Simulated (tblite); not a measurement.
# C4H12PSi: the cost of one run

The runs use tblite 0.8.0 and PySCF 2.14.0, with density-fitted response routines of our own; the level of theory stands in each step. All values are computed, except where a source is named. Atoms are numbered from 0 throughout.

### 1 Starting geometry

18 atoms, charge -1, multiplicity 1; geometry from: force field or distance geometry start.

Bonds of the start (Å): C0–Si1 1.85, Si1–C2 1.87, Si1–C3 1.87, Si1–C4 1.89, C4–P5 1.82, C0–H6 1.12, C0–H7 1.09, C0–H8 1.12, C2–H9 1.11, C2–H10 1.10, C2–H11 1.13, C3–H12 1.11, C3–H13 1.11, C3–H14 1.12, C4–H15 1.11, C4–H16 1.10, P5–H17 1.41.

### 2 Geometry optimisation with GFN2-xTB

What the job is given:

```
{"job": {"kind": "relax", "xc": "GFN2-xTB", "basis": "xTB"}, "charge": -1, "multiplicity": 1}
C      0.673800     1.252300    -1.115800
Si    -0.254500     0.056500    -0.046400
C     -1.460400     0.898500     1.106800
C     -1.251900    -1.177000    -1.037200
C      1.060400    -0.886500     0.935200
P      2.629600     0.029700     0.940200
H      0.190700     2.259300    -1.154900
H      0.815900     0.897300    -2.140800
H      1.682500     1.410800    -0.666800
H     -1.351100     0.501000     2.135200
H     -1.415700     1.997200     1.044000
H     -2.510700     0.610300     0.798700
H     -2.102000    -0.654300    -1.522100
H     -0.617400    -1.726500    -1.763100
H     -1.722000    -1.852400    -0.274400
H      0.703900    -1.060900     1.970400
H      1.226600    -1.822600     0.380600
H      3.693400    -0.726200     0.398700
```

On the command line:

```
$ OMP_NUM_THREADS=1 python probes_run.py task.json out
```

The driver reads the jobs from task.json and runs them one after another.

Q: Estimate the wall time and peak memory of this first job on 1 thread of Arm Neoverse V1, shared host.

About 1.2 s, with a peak of 0.18 GiB.
